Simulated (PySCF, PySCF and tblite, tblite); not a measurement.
# neo-PeOEt (C7H16O): conformers and averaged spectra, part 3 of 3

PySCF and tblite. Atoms count from 0.

## 12. The ensemble: properties at WP04/pcSseg-1 in chloroform

What the job is given:

```
{"job": {"study": "conf", "smiles": "CCOCC(C)(C)C", "search": {"seed": 6187, "n_embed": 150, "ff_keep": 22, "window": 3.0, "nmax": 6, "temps": [220, 260, 298.15, 340, 380], "t_ref": 298.15, "order": 0.0005, "geom": true}, "level": {"nmr": {"xc": "WP04", "basis": "pcSseg-1", "solvent": "chloroform"}, "sp": {"xc": "CAM-B3LYP", "basis": "def2-SVPD", "solvent": "chloroform"}, "j": {"xc": "B3LYP", "basis": {"default": "pcSseg-1", "H": "pcJ-1"}, "nuclei": ["H", "F", "P", "Si", "B"], "top": 4}}, "kind": "conf"}, "charge": 0, "multiplicity": 1}
C      3.451896    -0.157050     0.254635
C      2.233126    -0.357848     1.122820
O      1.085579    -0.163004     0.350118
C     -0.109932    -0.332271     1.049564
C     -1.301399    -0.109356     0.118745
C     -1.247514     1.312964    -0.440750
C     -2.581042    -0.305589     0.930064
C     -1.245618    -1.121866    -1.026106
H      3.462820     0.860811    -0.163549
H      4.373775    -0.304770     0.836949
H      3.449320    -0.870150    -0.583584
H      2.232093    -1.377994     1.561793
H      2.245282     0.350703     1.978298
H     -0.163594    -1.354093     1.483317
H     -0.165239     0.380031     1.900823
H     -0.306285     1.479382    -0.984132
H     -1.308369     2.058704     0.368506
H     -2.086251     1.494330    -1.130968
H     -2.639367    -1.322965     1.349288
H     -2.640916     0.410086     1.765784
H     -3.468945    -0.154280     0.296877
H     -1.309102    -2.154084    -0.644832
H     -0.302497    -1.023619    -1.582427
H     -2.082027    -0.968704    -1.726147
```

Log:

```text
conformer  sym    E(xTB)   E(DFT)   G(298.15 K)  weight  dipole/D
    1     C1      0.027    1.158    1.027   0.1501    1.519
    2     Cs      0.000    0.000    0.000   0.8499    1.379

mean shielding (ppm) by class
class atoms           220 K      260 K   298.15 K      340 K      380 K
  0 C  0             154.16    154.252    154.339     154.43    154.509
  1 C  1            103.239    103.259    103.278    103.298    103.316
  2 O  2            272.149    272.279    272.402    272.531    272.643
  3 C  3             90.413     90.525     90.632     90.742     90.839
  4 C  4            135.909    135.907    135.905    135.904    135.902
  5 C  5,6,7        144.932    144.932    144.933    144.933    144.934
  6 H  8,9,10        30.328     30.331     30.335     30.338     30.341
  7 H  11,12         28.343     28.333     28.324     28.315     28.307
  8 H  13,14         28.647     28.648     28.648     28.649     28.649
  9 H  15,16,17      30.653     30.653     30.654     30.654     30.654
```

It took 6.4 min on 1 thread of Arm Neoverse V2, shared host. This counts the runs that the step sums up.

The search (ETKDG and KDG, MMFF94s, GFN2-xTB) embedded 150 structures, kept 2 distinct ones after the force field and 2 after xTB; 2 were carried on (window 3.0 kcal/mol at the search's own energies). Energies: CAM-B3LYP/def2-SVPD in chloroform with D3(BJ).

The conformers at 298 K:

| no. | group | mirror pair | ΔE xTB | ΔE DFT | ΔG | weight (%) | μ (D) | C0–C1–O2–C3 (°) | C1–O2–C3–C4 (°) | O2–C3–C4–C5 (°) | A, B, C (GHz) |
| --- | --- | --- | --- | --- | --- | --- | --- | --- | --- | --- | --- |
| 1 | C1 | yes | 0.03 | 1.16 | 1.03 | 15.0 | 1.52 | 73 | 174 | 60 | 3.60, 1.05, 1.01 |
| 2 | Cs | no | 0.00 | 0.00 | 0.00 | 85.0 | 1.38 | 180 | -180 | -60 | 3.91, 0.98, 0.96 |

Energies in kcal/mol. ΔG holds xTB vibrations and rotation, symmetry numbers and mirror pairs.

Weights (%) by temperature:

| no. | 220 K | 260 K | 298 K | 340 K | 380 K |
| --- | --- | --- | --- | --- | --- |
| 2 | 92.6 | 88.7 | 85.0 | 81.2 | 77.8 |
| 1 | 7.4 | 11.3 | 15.0 | 18.8 | 22.2 |

Other ways of weighting, at the same temperature:

| scheme | 2 | 1 | mean μ (D) |
| --- | --- | --- | --- |
| DFT free energy | 85 | 15 | 1.40 |
| DFT energy, symmetry counted | 78 | 22 | 1.41 |
| DFT energy alone | 88 | 12 | 1.40 |
| xTB energy, symmetry counted | 34 | 66 | 1.47 |
| xTB free energy | 46 | 54 | 1.46 |
| lowest conformer only | 100 | 0 | 1.38 |
| equal weights | 50 | 50 | 1.45 |

Shifts against references run at the same level (17O H2O 324.9, 1H TMS 31.55, 13C TMS 173.1 ppm of shielding), by class of atoms, at 298 K:

| atoms | environment | no. 2 | no. 1 | average |
| --- | --- | --- | --- | --- |
| C3 | sp3 CH2 bonded to O | 82.9 | 80.0 | 82.5 |
| C1 | sp3 CH2 bonded to O | 69.9 | 69.4 | 69.8 |
| C4 | quaternary sp3 carbon | 37.2 | 37.2 | 37.2 |
| C5, C6, C7 | methyl carbon | 28.2 | 28.2 | 28.2 |
| C0 | methyl carbon | 19.1 | 16.8 | 18.8 |
| H11, H12 | hydrogen on an sp3 CH2 bonded to O | 3.19 | 3.43 | 3.22 |
| H13, H14 | hydrogen on an sp3 CH2 bonded to O | 2.90 | 2.89 | 2.90 |
| H8, H9, H10 | hydrogen on a methyl carbon | 1.23 | 1.14 | 1.21 |
| H15, H16, H17 and 6 more | hydrogen on a methyl carbon | 0.90 | 0.88 | 0.89 |
| O2 | ether oxygen | 53.0 | 49.6 | 52.5 |

Couplings (Hz, B3LYP/pcSseg-1+pcJ-1; one pair named for each class, the eight largest averages at most for each number of bonds), from conformers that hold 100 % of the weight:

| pair | bonds | no. 2 | no. 1 | average |
| --- | --- | --- | --- | --- |
| H8–H9 | 2 | -14.0 | -14.2 | -14.0 |
| H15–H16 | 2 | -13.7 | -13.7 | -13.7 |
| H11–H12 | 2 | -9.8 | -13.7 | -10.4 |
| H13–H14 | 2 | -9.3 | -8.8 | -9.2 |
| H8–H11 | 3 | 7.7 | 7.7 | 7.7 |
| H11–H14 | 4 | 0.7 | -0.3 | 0.5 |

Effective distances for nuclear Overhauser effects, ⟨r⁻⁶⟩^(−1/6) as a mean over all pairs of two classes, so longer than the nearest pair where a class holds remote atoms (Å): H8···H11 2.62; H11···H13 2.62; H13···H15 3.02; H8···H13 3.79.

## 13. Shieldings, conformer 1: PBE/pcSseg-1

What the job is given:

```
{"job": {"xc": "PBE", "basis": "pcSseg-1", "kind": "nmr", "pop": false}, "charge": 0, "multiplicity": 1}
C      3.170920     0.093717    -0.490349
C      2.065215     1.092543    -0.782560
O      0.779234     0.537627    -0.781133
C      0.271229     0.195750     0.475281
C     -1.186309    -0.247290     0.342567
C     -1.261618    -1.461487    -0.584870
C     -2.016017     0.900955    -0.233463
C     -1.699047    -0.618791     1.733277
H      4.156126     0.566966    -0.619868
H      3.122791    -0.292114     0.539249
H      3.105003    -0.761796    -1.179678
H      2.116352     1.937288    -0.064441
H      2.205851     1.517727    -1.788804
H      0.856347    -0.625513     0.937801
H      0.334279     1.065500     1.164387
H     -0.682427    -2.306399    -0.177886
H     -0.852713    -1.216735    -1.575464
H     -2.303983    -1.795454    -0.709187
H     -3.067832     0.599857    -0.359783
H     -1.993568     1.778114     0.433384
H     -1.621267     1.209194    -1.211886
H     -1.112492    -1.442228     2.171711
H     -2.749069    -0.946524     1.684451
H     -1.648739     0.238857     2.423314
```

Log:

```text
coarse grid: 18608 points
cycle   1  E = -350.8177929009  dE =  4.128e-01  |g| = 8.606e-01  |ddm| = 4.049e+00
cycle   2  E = -350.4148045292  dE =  4.030e-01  |g| = 1.580e+00  |ddm| = 2.985e+00
cycle   3  E = -350.9852852270  dE = -5.705e-01  |g| = 2.405e-01  |ddm| = 2.396e+00
cycle   4  E = -350.9960512216  dE = -1.077e-02  |g| = 6.805e-02  |ddm| = 2.663e-01
cycle   5  E = -350.9969755412  dE = -9.243e-04  |g| = 1.672e-02  |ddm| = 6.921e-02
cycle   6  E = -350.9970259066  dE = -5.037e-05  |g| = 8.053e-03  |ddm| = 2.282e-02
cycle   7  E = -350.9970402450  dE = -1.434e-05  |g| = 1.035e-03  |ddm| = 7.335e-03
cycle   8  E = -350.9970404782  dE = -2.332e-07  |g| = 3.553e-04  |ddm| = 1.401e-03
final grid: 175616 points
cycle   9  E = -351.0809536486  dE = -5.154e-05  |g| = 2.191e-02  |ddm| = 5.524e-02
cycle  10  E = -351.0807297531  dE =  2.239e-04  |g| = 3.928e-02  |ddm| = 4.796e-02
cycle  11  E = -351.0810584104  dE = -3.287e-04  |g| = 4.044e-03  |ddm| = 3.330e-02
cycle  12  E = -351.0810617353  dE = -3.325e-06  |g| = 5.054e-04  |ddm| = 4.748e-03
cycle  13  E = -351.0810617889  dE = -5.367e-08  |g| = 1.797e-04  |ddm| = 8.132e-04
cycle  14  E = -351.0810617956  dE = -6.669e-09  |g| = 5.057e-05  |ddm| = 1.922e-04
cycle  15  E = -351.0810617962  dE = -5.862e-10  |g| = 8.249e-06  |ddm| = 4.958e-05
converged SCF energy = -351.0810617962

GIAO shielding tensors (ppm)
atom      isotropic    diamagn.    paramagn.     s11        s22        s33       span
  0 C      165.426     248.164     -82.738    145.596    169.470    181.212     35.615
  1 C      109.618     242.231    -132.612     76.623     90.308    161.924     85.301
  2 O      268.815     401.272    -132.457    225.882    267.547    313.016     87.135
  3 C       96.966     249.252    -152.286     64.825     94.792    131.279     66.454
  4 C      145.736     245.575     -99.839    142.624    143.478    151.107      8.483
  5 C      151.409     248.003     -96.594    130.300    142.951    180.976     50.676
  6 C      151.812     247.392     -95.580    129.983    143.812    181.642     51.660
  7 C      150.307     247.246     -96.939    130.779    135.884    184.257     53.479
  8 H       30.427      26.293       4.134     26.766     27.465     37.051     10.285
  9 H       29.511      30.866      -1.355     24.851     29.976     33.708      8.857
 10 H       30.228      29.792       0.435     26.632     28.635     35.416      8.784
 11 H       27.759      30.153      -2.394     22.579     28.219     32.480      9.901
 12 H       27.142      29.218      -2.076     21.554     27.157     32.717     11.163
 13 H       27.696      35.192      -7.497     22.778     29.550     30.758      7.980
 14 H       28.620      34.421      -5.801     25.386     29.302     31.171      5.785
 15 H       30.603      31.949      -1.346     27.281     27.931     36.598      9.316
 16 H       29.509      32.113      -2.604     25.053     29.092     34.381      9.328
 17 H       30.529      31.288      -0.759     26.968     28.360     36.258      9.290
 18 H       30.531      30.889      -0.358     26.989     28.336     36.267      9.278
 19 H       30.621      31.336      -0.715     27.294     27.726     36.842      9.548
 20 H       29.491      31.635      -2.144     24.982     29.144     34.348      9.365
 21 H       30.418      30.935      -0.517     26.790     28.085     36.381      9.591
 22 H       30.240      30.200       0.040     26.958     27.689     36.072      9.114
 23 H       30.435      30.806      -0.371     26.884     27.879     36.542      9.658
```

It took 51 s on 1 thread of Arm Neoverse V2, shared host; peak memory 0.94 GiB.

In short: HOMO -5.71 eV, LUMO 0.53 eV; dipole 1.06 D.

## 14. Shieldings, conformer 2: PBE/pcSseg-1

What the job is given:

```
{"job": {"xc": "PBE", "basis": "pcSseg-1", "kind": "nmr", "pop": false}, "charge": 0, "multiplicity": 1}
C      3.451896    -0.157050     0.254635
C      2.233126    -0.357848     1.122820
O      1.085579    -0.163004     0.350118
C     -0.109932    -0.332271     1.049564
C     -1.301399    -0.109356     0.118745
C     -1.247514     1.312964    -0.440750
C     -2.581042    -0.305589     0.930064
C     -1.245618    -1.121866    -1.026106
H      3.462820     0.860811    -0.163549
H      4.373775    -0.304770     0.836949
H      3.449320    -0.870150    -0.583584
H      2.232093    -1.377994     1.561793
H      2.245282     0.350703     1.978298
H     -0.163594    -1.354093     1.483317
H     -0.165239     0.380031     1.900823
H     -0.306285     1.479382    -0.984132
H     -1.308369     2.058704     0.368506
H     -2.086251     1.494330    -1.130968
H     -2.639367    -1.322965     1.349288
H     -2.640916     0.410086     1.765784
H     -3.468945    -0.154280     0.296877
H     -1.309102    -2.154084    -0.644832
H     -0.302497    -1.023619    -1.582427
H     -2.082027    -0.968704    -1.726147
```

Log:

```text
coarse grid: 18608 points
cycle   1  E = -350.8195089732  dE =  4.228e-01  |g| = 8.636e-01  |ddm| = 4.045e+00
cycle   2  E = -350.3895939977  dE =  4.299e-01  |g| = 1.621e+00  |ddm| = 3.008e+00
cycle   3  E = -350.9875085330  dE = -5.979e-01  |g| = 2.448e-01  |ddm| = 2.416e+00
cycle   4  E = -350.9987267769  dE = -1.122e-02  |g| = 6.750e-02  |ddm| = 2.634e-01
cycle   5  E = -350.9996314251  dE = -9.046e-04  |g| = 1.692e-02  |ddm| = 7.047e-02
cycle   6  E = -350.9996856492  dE = -5.422e-05  |g| = 7.990e-03  |ddm| = 2.359e-02
cycle   7  E = -350.9996998133  dE = -1.416e-05  |g| = 9.787e-04  |ddm| = 7.188e-03
cycle   8  E = -350.9997000136  dE = -2.002e-07  |g| = 3.962e-04  |ddm| = 1.399e-03
final grid: 175616 points
cycle   9  E = -351.0827785357  dE = -4.876e-05  |g| = 2.144e-02  |ddm| = 5.443e-02
cycle  10  E = -351.0825725743  dE =  2.060e-04  |g| = 3.779e-02  |ddm| = 4.641e-02
cycle  11  E = -351.0828794956  dE = -3.069e-04  |g| = 3.806e-03  |ddm| = 3.195e-02
cycle  12  E = -351.0828824758  dE = -2.980e-06  |g| = 4.570e-04  |ddm| = 4.417e-03
cycle  13  E = -351.0828825181  dE = -4.237e-08  |g| = 1.849e-04  |ddm| = 7.621e-04
cycle  14  E = -351.0828825253  dE = -7.184e-09  |g| = 4.152e-05  |ddm| = 1.845e-04
cycle  15  E = -351.0828825257  dE = -3.971e-10  |g| = 8.072e-06  |ddm| = 4.008e-05
converged SCF energy = -351.0828825257

GIAO shielding tensors (ppm)
atom      isotropic    diamagn.    paramagn.     s11        s22        s33       span
  0 C      162.467     246.357     -83.890    147.270    160.002    180.127     32.858
  1 C      108.790     243.624    -134.833     78.009     87.405    160.958     82.949
  2 O      263.841     402.764    -138.924    230.556    276.585    284.381     53.826
  3 C       93.206     247.126    -153.920     64.959     80.472    134.187     69.229
  4 C      145.715     245.110     -99.395    142.231    143.763    151.152      8.921
  5 C      151.508     248.278     -96.770    130.481    142.778    181.264     50.782
  6 C      150.380     246.591     -96.211    130.714    136.087    184.339     53.625
  7 C      151.516     248.104     -96.588    130.454    142.811    181.283     50.829
  8 H       29.789      29.782       0.007     26.082     28.513     34.771      8.689
  9 H       30.166      25.569       4.597     26.349     27.338     36.812     10.462
 10 H       29.790      29.644       0.146     26.078     28.535     34.758      8.680
 11 H       27.774      29.944      -2.170     23.759     27.029     32.534      8.775
 12 H       27.751      30.073      -2.322     23.721     26.996     32.536      8.814
 13 H       28.133      33.579      -5.446     24.696     28.856     30.849      6.153
 14 H       28.118      33.599      -5.481     24.674     28.825     30.855      6.181
 15 H       29.503      32.599      -3.096     24.835     29.346     34.329      9.494
 16 H       30.571      32.024      -1.453     27.412     27.593     36.710      9.298
 17 H       30.515      31.659      -1.143     27.059     28.310     36.178      9.119
 18 H       30.418      30.227       0.191     26.781     27.941     36.531      9.750
 19 H       30.415      30.258       0.157     26.781     27.937     36.528      9.747
 20 H       30.245      29.784       0.462     26.978     27.712     36.046      9.067
 21 H       30.573      31.848      -1.275     27.418     27.594     36.708      9.290
 22 H       29.499      32.472      -2.972     24.821     29.360     34.317      9.496
 23 H       30.512      31.502      -0.990     27.053     28.313     36.169      9.116
```

Run time: 51 s. Hardware: 1 thread of Arm Neoverse V2, shared host; peak memory 0.94 GiB.

Key values: HOMO -5.72 eV, LUMO 0.52 eV; dipole 0.93 D.

## 15. Boltzmann average: properties at PBE/pcSseg-1

The job, as its differences from that of step 12:

```diff
@@ -1,2 +1,2 @@
-{"job": {"study": "conf", "smiles": "CCOCC(C)(C)C", "search": {"seed": 6187, "n_embed": 150, "ff_keep": 22, "window": 3.0, "nmax": 6, "temps": [220, 260, 298.15, 340, 380], "t_ref": 298.15, "order": 0.0005, "geom": true}, "level": {"nmr": {"xc": "WP04", "basis": "pcSseg-1", "solvent": "chloroform"}, "sp": {"xc": "CAM-B3LYP", "basis": "def2-SVPD", "solvent": "chloroform"}, "j": {"xc": "B3LYP", "basis": {"default": "pcSseg-1", "H": "pcJ-1"}, "nuclei": ["H", "F", "P", "Si", "B"], "top": 4}}, "kind": "conf"}, "charge": 0, "multiplicity": 1}
+{"job": {"study": "conf", "smiles": "CCOCC(C)(C)C", "search": {"seed": 6187, "n_embed": 150, "ff_keep": 22, "window": 3.0, "nmax": 6, "temps": [220, 260, 298.15, 340, 380], "t_ref": 298.15, "order": 0.0005, "geom": true}, "level": {"nmr": {"xc": "PBE", "basis": "pcSseg-1"}, "change": "PBE/pcSseg-1", "top": 4}, "kind": "conf"}, "charge": 0, "multiplicity": 1}
 C      3.451896    -0.157050     0.254635
```

Log:

```text
conformer  sym    E(xTB)   E(DFT)   G(298.15 K)  weight  dipole/D
    1     C1      0.027    0.894    0.763   0.2161    1.056
    2     Cs      0.000    0.000    0.000   0.7839    0.931

mean shielding (ppm) by class
class atoms           220 K      260 K   298.15 K      340 K      380 K
  0 C  0            162.844    162.985    163.106    163.223    163.319
  1 C  1            108.896    108.935    108.969    109.002    109.029
  2 O  2            264.476    264.712    264.916    265.112    265.274
  3 C  3             93.686     93.864     94.019     94.167     94.289
  4 C  4            145.718    145.719     145.72     145.72    145.721
  5 C  5,6,7         151.14    151.142    151.144    151.145    151.147
  6 H  8,9,10        29.933      29.94     29.946     29.951     29.956
  7 H  11,12         27.723     27.708     27.695     27.683     27.673
  8 H  13,14          28.13     28.131     28.133     28.134     28.135
  9 H  15,16,17      30.252     30.253     30.253     30.254     30.254
```

Run time: 1.7 min. Hardware: 1 thread of Arm Neoverse V2, shared host. This counts the runs that the step sums up.

Against the first level, at 298 K (shifts, ppm; largest changes first):

| atoms | WP04/pcSseg-1 in chloroform | PBE/pcSseg-1 | change |
| --- | --- | --- | --- |
| O2 | 52.5 | 69.7 | +17.2 |
| C3 | 82.5 | 86.0 | +3.5 |
| C4 | 37.2 | 34.3 | -2.9 |
| C0 | 18.8 | 16.9 | -1.9 |
| C1 | 69.8 | 71.1 | +1.2 |
| C5, C6, C7 | 28.2 | 28.9 | +0.7 |
| H11, H12 | 3.22 | 3.50 | +0.28 |
| H13, H14 | 2.90 | 3.06 | +0.16 |
| H15, H16, H17 and 6 more | 0.89 | 0.94 | +0.05 |
| H8, H9, H10 | 1.21 | 1.25 | +0.04 |

Weights: from CAM-B3LYP/def2-SVPD in chloroform energies 1: 15 %, 2: 85 %; from PBE/pcSseg-1 energies 1: 22 %, 2: 78 % (with a dispersion term where the level has one and the same thermal terms, so they don't follow from the SCF energies alone). Times: 6.4 min and 1.7 min.

## 16. What came out

The summary covers parts 1 to 3.

```
                                         quantity                                                value
                                       conformers  2; the first in weight is no. 2 (Cs), 85 % at 298 K
                          root-mean-square dipole                                               1.40 D
averaged 13C shifts (WP04/pcSseg-1 in chloroform)                     82.5, 69.8, 37.2, 28.2, 18.8 ppm
 averaged 1H shifts (WP04/pcSseg-1 in chloroform)                           3.22, 2.90, 1.21, 0.89 ppm
```

Conformer 2 leads with 85 % at 298 K, and its share goes from 93 % at 220 K to 78 % at 380 K. Among conformers over 5 %, C3 differs by 2.9 ppm, while the average moves by 0.4 ppm from 220 to 380 K. Between WP04/pcSseg-1 in chloroform and PBE/pcSseg-1, O2 changes most, by 17.2 ppm; the energies behind both averages, dispersion terms included where typed, rank the same conformer first.
